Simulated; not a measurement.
# interstitial H in Mg: molecular dynamics, part 2 of 3

The plan is to see whether the interstitial stays in its void or moves on. The start is relaxed first. Runs: 130 steps of 0.75 fs under a Langevin thermostat at 1200 K; 150 steps of 0.5 fs under a Langevin thermostat at 1680 K. The host cell (hcp) has 12 atoms; the extra atom is the last.

DFT PBE, plane waves, PAW, scalar-relativistic, no spin polarisation. Earlier steps stand in the parts before.

### 4 More of the same log: dynamics from the start

Output, continued, cut to the lines that bear on the results:

```text
md step    41: t =    30.75 fs  T =   499.3 K  F+E_penalty+E_count = -23099.97660492 eV  E_kin = 0.839020 eV  (4 SCF iters)
[...]
md step    63: t =    47.25 fs  T =   656.5 K  F+E_penalty+E_count = -23099.82070617 eV  E_kin = 1.103233 eV  (4 SCF iters)
[...]
md step    85: t =    63.75 fs  T =  1061.3 K  F+E_penalty+E_count = -23099.86069676 eV  E_kin = 1.783316 eV  (4 SCF iters)
[...]
  atom   3  Mg    -0.44050207    -0.38555857     0.18247788
  atom   4  Mg     0.61170251     0.07754379     0.18775047
  atom   5  Mg    -0.23409865    -0.45314552    -0.20691495
  atom   6  Mg     0.79078395    -0.01782459     0.43861010
  atom   7  Mg     0.49470375     0.78739879    -0.07936594
  atom   8  Mg    -0.75992160    -0.59745110    -0.36461673
[...]
--- MD trajectory: 130 steps, t = 0.0 → 97.5 fs ---
  final state: T = 728.3 K   F+E_penalty+E_count = -23099.49658683 eV   E_kin = 1.223828 eV
```

It took 13 min on 1 thread of Arm Neoverse V1, shared host; peak memory 0.58 GiB.

### 5 What the atoms did

One step in 7; energies are changes from step 0; msd is the mean square displacement from the start, the centre of mass held:

```
time (fs)  T (K)  potential energy change (meV/atom)  msd H (Å²)  msd Mg (Å²)
      0.0   1108                                 0.0       0.000        0.000
      5.2   1059                                 5.4       0.048        0.003
     10.5    927                                22.7       0.162        0.012
     15.8    829                                44.1       0.211        0.026
     21.0    675                                63.5       0.151        0.042
     26.2    507                                82.7       0.109        0.058
     31.5    465                                99.6       0.113        0.074
     36.8    321                               113.9       0.148        0.086
     42.0    470                               113.7       0.163        0.096
     47.2    657                               109.1       0.202        0.106
     52.5    739                               111.0       0.309        0.117
     57.8    761                               110.7       0.375        0.127
     63.0   1003                               107.3       0.299        0.137
     68.2   1225                                99.8       0.156        0.148
     73.5   1073                               106.4       0.169        0.162
     78.8    953                               118.5       0.343        0.175
     84.0    899                               127.3       0.616        0.186
     89.2    737                               134.1       0.870        0.195
     94.5    724                               135.6       1.143        0.202
     97.5    728                               134.1       1.281        0.205
```

time (fs), T (K) and a bar:
```
      0.0       1108 ############################
      4.5       1065 ##########################
      8.2       1017 ########################
     12.8        907 ####################
     17.2        811 #################
     21.0        675 ############
     25.5        533 #######
     30.0        514 ######
     33.8        375 #
     38.2        353 
     42.8        499 #####
     46.5        623 ##########
     51.0        738 ##############
     54.8        762 ###############
     59.2        856 ##################
     63.8       1061 ##########################
     67.5       1169 ##############################
     72.0       1159 ##############################
     76.5       1016 ########################
     80.2        971 #######################
     84.8        894 ####################
     89.2        737 ##############
     93.0        664 ###########
     97.5        728 ##############
```

Pair distribution over the second half of the run:

```
r (Å)  g Mg–H
 0.68    0.00
 0.84    0.00
 1.00    0.00
 1.16    0.00
 1.32    0.00
 1.48    0.00
 1.64    0.00
 1.80    1.40
 1.96    3.77
 2.12    2.30
 2.28    1.59
 2.44    1.47
```

First peaks of g(r) (not always the tallest), and, where a minimum follows, the mean number of second-named atoms round a first-named one up to the next minimum:

```
pair  peak (Å)  height  minimum (Å)  neighbours
Mg–H      1.96     3.8            -           -
```

### 6 Snapshots as a file

Extended XYZ, with forces in eV/Å:

```xyz
13
Lattice="6.420 0.000 0.000 -4.815 8.340 0.000 0.000 0.000 5.213" Properties=species:S:1:pos:R:3:forces:R:3 pbc="T T T" time_fs=12.0 T=917 dE=0.3775
Mg   -0.086    0.021    0.016    0.235    0.018   -0.051
Mg    0.050    1.725    2.546   -0.116    0.429    0.090
Mg   -1.734    2.931    0.020    0.584   -0.358   -0.155
Mg   -1.599    4.685    2.648   -0.158   -0.512   -0.420
Mg   -3.270    5.564   -0.012    0.155    0.125    0.172
Mg   -3.156    7.451    2.642   -0.191   -0.133   -0.080
Mg    3.282   -0.149    0.078   -0.293    0.381   -0.192
Mg    3.234    1.896    2.476    0.054   -0.128    0.459
Mg    1.771    2.776    0.021   -0.622   -0.128   -0.223
Mg    1.542    4.657    2.589    0.257   -0.145    0.030
Mg    0.052    5.535    0.049   -0.221    0.002   -0.038
Mg   -0.104    7.432    2.593    0.343   -0.050    0.110
H    -1.425    6.226    3.668   -0.028    0.499    0.298
13
Lattice="6.420 0.000 0.000 -4.815 8.340 0.000 0.000 0.000 5.213" Properties=species:S:1:pos:R:3:forces:R:3 pbc="T T T" time_fs=24.0 T=621 dE=0.9748
Mg   -0.169    0.015    0.006    0.454    0.131    0.046
Mg    0.091    1.640    2.538   -0.197    0.760    0.082
Mg   -1.833    3.071    0.068    1.252   -0.473   -0.408
Mg   -1.592    4.708    2.644   -0.173   -0.043   -0.083
Mg   -3.344    5.582   -0.031    0.289    0.199    0.219
Mg   -3.136    7.517    2.708   -0.295   -0.316   -0.168
Mg    3.315   -0.281    0.137   -0.542    0.544   -0.224
Mg    3.285    1.914    2.369    0.019   -0.182    0.845
Mg    1.890    2.744    0.001   -1.253   -0.168   -0.409
Mg    1.517    4.658    2.567    0.367   -0.192    0.095
Mg    0.130    5.557    0.046   -0.463   -0.163   -0.037
Mg   -0.187    7.484    2.660    0.813   -0.022   -0.144
H    -1.312    6.432    3.791   -0.272   -0.076    0.188
13
Lattice="6.420 0.000 0.000 -4.815 8.340 0.000 0.000 0.000 5.213" Properties=species:S:1:pos:R:3:forces:R:3 pbc="T T T" time_fs=36.8 T=321 dE=1.4809
Mg   -0.194   -0.013    0.005    0.485    0.294    0.195
Mg    0.124    1.621    2.537   -0.201    0.864    0.037
Mg   -1.853    3.196    0.123    1.502   -0.580   -0.599
Mg   -1.636    4.716    2.634   -0.056    0.131    0.029
Mg   -3.404    5.591   -0.080    0.476    0.197    0.213
Mg   -3.126    7.552    2.748   -0.391   -0.374   -0.274
Mg    3.293   -0.379    0.169   -0.544    1.231    0.490
Mg    3.361    1.954    2.332   -0.140   -0.324    0.948
Mg    1.943    2.706   -0.047   -1.368   -0.213   -0.397
Mg    1.507    4.591    2.538    0.308   -0.105    0.133
Mg    0.200    5.556    0.038   -0.728   -0.253   -0.027
Mg   -0.221    7.532    2.751    0.717   -0.346   -0.208
H    -1.434    6.558    4.258   -0.060   -0.522   -0.540
13
Lattice="6.420 0.000 0.000 -4.815 8.340 0.000 0.000 0.000 5.213" Properties=species:S:1:pos:R:3:forces:R:3 pbc="T T T" time_fs=48.8 T=694 dE=1.4192
Mg   -0.210   -0.029    0.011    0.334    0.321    0.340
Mg    0.137    1.646    2.552   -0.164    0.778   -0.107
Mg   -1.806    3.286    0.100    1.111   -0.882   -0.453
Mg   -1.661    4.732    2.645    0.039    0.286   -0.125
Mg   -3.434    5.588   -0.107    0.215    0.045    0.421
Mg   -3.212    7.543    2.782   -0.119   -0.357   -0.313
Mg    3.252   -0.449    0.213   -0.447    0.676    0.051
Mg    3.456    1.997    2.331   -0.360   -0.394    0.664
Mg    1.906    2.624   -0.152   -0.826   -0.161   -0.060
Mg    1.507    4.500    2.522    0.230    0.028    0.012
Mg    0.215    5.527    0.021   -0.720   -0.140    0.036
Mg   -0.197    7.575    2.790    0.533   -0.401   -0.289
H    -1.799    6.196    4.220    0.174    0.202   -0.177
13
Lattice="6.420 0.000 0.000 -4.815 8.340 0.000 0.000 0.000 5.213" Properties=species:S:1:pos:R:3:forces:R:3 pbc="T T T" time_fs=60.8 T=907 dE=1.4232
Mg   -0.230   -0.026    0.056    0.257    0.340    0.356
Mg    0.167    1.725    2.556   -0.192    0.502   -0.268
Mg   -1.703    3.335    0.043    0.518   -1.125   -0.258
Mg   -1.666    4.770    2.623    0.220   -0.080   -0.711
Mg   -3.430    5.613   -0.087    0.120   -0.195    0.402
Mg   -3.343    7.532    2.801    0.244   -0.348   -0.215
Mg    3.188   -0.521    0.301   -0.230    0.730   -0.092
Mg    3.568    2.035    2.351   -0.558   -0.438    0.326
Mg    1.809    2.538   -0.261   -0.191   -0.029    0.393
Mg    1.562    4.397    2.519    0.089    0.282   -0.152
Mg    0.199    5.487   -0.007   -0.385    0.074    0.114
Mg   -0.118    7.633    2.812    0.163   -0.459   -0.165
H    -1.956    6.043    3.877   -0.056    0.746    0.271
13
Lattice="6.420 0.000 0.000 -4.815 8.340 0.000 0.000 0.000 5.213" Properties=species:S:1:pos:R:3:forces:R:3 pbc="T T T" time_fs=73.5 T=1073 dE=1.3828
Mg   -0.255    0.015    0.138    0.129    0.238    0.335
Mg    0.195    1.887    2.543   -0.269   -0.087   -0.470
Mg   -1.561    3.304   -0.045   -0.073   -1.248   -0.067
Mg   -1.661    4.800    2.590    0.237    0.545   -0.186
Mg   -3.387    5.636   -0.021   -0.123   -0.564    0.145
Mg   -3.450    7.491    2.807    0.154   -0.023   -0.231
Mg    3.065   -0.560    0.388    0.289    0.967   -0.106
Mg    3.695    2.070    2.416   -0.735   -0.461   -0.025
Mg    1.673    2.443   -0.334    0.357    0.146    0.822
Mg    1.664    4.310    2.547    0.013    0.733   -0.273
Mg    0.110    5.456   -0.050    0.257    0.399    0.221
Mg   -0.016    7.692    2.881   -0.376   -0.536   -0.257
H    -1.923    6.715    3.732    0.141   -0.109    0.094
13
Lattice="6.420 0.000 0.000 -4.815 8.340 0.000 0.000 0.000 5.213" Properties=species:S:1:pos:R:3:forces:R:3 pbc="T T T" time_fs=85.5 T=838 dE=1.6814
Mg   -0.252    0.097    0.237   -0.059   -0.052    0.182
Mg    0.225    2.018    2.521   -0.443   -0.406   -0.651
Mg   -1.453    3.186   -0.121   -0.353   -0.960    0.072
Mg   -1.679    4.852    2.524    0.483    0.370   -0.086
Mg   -3.350    5.607    0.038   -0.375   -0.776    0.019
Mg   -3.517    7.451    2.796    0.377   -0.004    0.111
Mg    2.981   -0.548    0.446    0.587    1.163    0.077
Mg    3.761    2.113    2.479   -0.723   -0.595   -0.265
Mg    1.570    2.368   -0.366    0.784    0.334    1.070
Mg    1.795    4.284    2.606   -0.189    0.992   -0.292
Mg    0.034    5.460   -0.074    0.519    0.405    0.295
Mg    0.042    7.684    2.954   -0.553   -0.310   -0.353
H    -1.768    7.333    3.793   -0.054   -0.159   -0.180
13
Lattice="6.420 0.000 0.000 -4.815 8.340 0.000 0.000 0.000 5.213" Properties=species:S:1:pos:R:3:forces:R:3 pbc="T T T" time_fs=97.5 T=728 dE=1.7429
Mg   -0.221    0.155    0.368   -0.322   -0.428   -0.261
Mg    0.219    2.103    2.479   -0.304   -0.313   -0.505
Mg   -1.396    3.035   -0.171   -0.441   -0.386    0.182
Mg   -1.682    4.937    2.445    0.612    0.077    0.188
Mg   -3.366    5.532    0.091   -0.234   -0.453   -0.207
Mg   -3.587    7.441    2.808    0.791   -0.018    0.439
Mg    2.942   -0.454    0.490    0.495    0.787   -0.079
Mg    3.788    2.115    2.523   -0.760   -0.598   -0.365
Mg    1.504    2.323   -0.357    1.030    0.514    0.881
Mg    1.897    4.307    2.628   -0.469    0.823   -0.120
Mg   -0.028    5.507   -0.080    0.471    0.143    0.257
Mg    0.068    7.629    2.960   -0.616   -0.099   -0.183
H    -1.681    7.658    3.810   -0.253   -0.050   -0.227
```

Reading of run 1. Against a set 1200 K the second half averages 899 K with a spread of 167 K (in equilibrium 13 atoms would scatter by about 272 K, over a far longer run); 117 meV/atom has gone into potential energy, and a thermostat that acts over some 200 fs has not made it up in 98 fs. The farthest move is 1.13 Å against a mean nearest distance of 2.3 Å: a large displacement, and the run is too short to tell whether atoms leave their places. The interstitial H13 strays up to 1.14 Å from where this run began and ends 1.14 Å from it (the host's drift taken out).

### 7 Run 2

150 steps of 0.5 fs under a Langevin thermostat at 1680 K, starting from the last frame of an earlier run, with new velocities.

File input.yaml:

```yaml
accuracy: low
crystal:
  lattice:
    - [6.42, 0.0, 0.0]
    - [-4.815, 8.339825, 0.0]
    - [0.0, 0.0, 5.21304]
  atoms:
    - { symbol: Mg, position: [-0.02048757, 0.01855348, 0.07067657] }
    - { symbol: Mg, position: [0.22325101, 0.25210095, 0.47547589] }
    - { symbol: Mg, position: [0.05544274, 0.36389701, -0.03283651] }
    - { symbol: Mg, position: [0.18205966, 0.59198818, 0.46904303] }
    - { symbol: Mg, position: [-0.02692974, 0.66326943, 0.01743207] }
    - { symbol: Mg, position: [0.11045992, 0.89220138, 0.53866267] }
    - { symbol: Mg, position: [0.41744736, -0.05444677, 0.09396274] }
    - { symbol: Mg, position: [0.7802669, 0.25364905, 0.4840212] }
    - { symbol: Mg, position: [0.4432283, 0.2785929, -0.0684804] }
    - { symbol: Mg, position: [0.68285969, 0.51640738, 0.50415269] }
    - { symbol: Mg, position: [0.49091523, 0.6603613, -0.01542958] }
    - { symbol: Mg, position: [0.69674469, 0.9147845, 0.5677717] }
    - { symbol: H, position: [0.4268988, 0.91824583, 0.73082814] }
basis:
  ecutwfc: 420.0
kpoints:
  mp_grid: { grid: [2, 2, 2] }
hamiltonian:
  xc: pbe
scf:
  occupations: { method: fermi_dirac, width: 0.15 }
  lower_state_search: "off"
md:
  timestep: 0.5
  n_steps: 150
  ensemble: nvt_langevin
  temperature: 1680.0
  initial_velocities: maxwell_boltzmann
  seed: 265760
  friction: 0.05
```

Run with:

```
> dft run input.yaml --threads 1 --pin off --max-ram 3072MiB --backend cpu --events-out ev --progress --plain --runs-dir out
```

The program printed, cut to the lines that bear on the results:

```text
Warning: md: disabling space-group detection — thermal motion breaks the input geometry's symmetry, so no spatial operation reduces the k-mesh or symmetrises the density; time reversal is kept, so that k and −k are solved as one point where they differ and the mesh holds both, and exact [...]
Warning: RAYON_NUM_THREADS=1 ignored (pool sized by the plan → 1); use --threads N
band count auto-derived: 76 (N_el = 121.0; filled up to band 61; 74 by the electrons, moments and atoms)
[...]
Pseudopotentials: kind: paw
Pseudopotential: Mg, paw, valence charge 10, recommended cutoff 420 eV (normal), Mg.paw
[...]
md step    10: t =     5.00 fs  T =  1295.2 K  F+E_penalty+E_count = -23099.29194204 eV  E_kin = 2.176369 eV  (6 SCF iters)
[...]
md step    20: t =    10.00 fs  T =  1404.5 K  F+E_penalty+E_count = -23098.99334171 eV  E_kin = 2.360132 eV  (6 SCF iters)
[...]
md step    30: t =    15.00 fs  T =  1395.0 K  F+E_penalty+E_count = -23098.86586395 eV  E_kin = 2.344205 eV  (6 SCF iters)
[...]
md step    40: t =    20.00 fs  T =  1240.3 K  F+E_penalty+E_count = -23098.92296008 eV  E_kin = 2.084093 eV  (6 SCF iters)
md step    41: t =    20.50 fs  T =  1290.3 K  F+E_penalty+E_count = -23098.93174910 eV  E_kin = 2.168181 eV  (5 SCF iters)
```

(Part 2 of 3 ends here.)
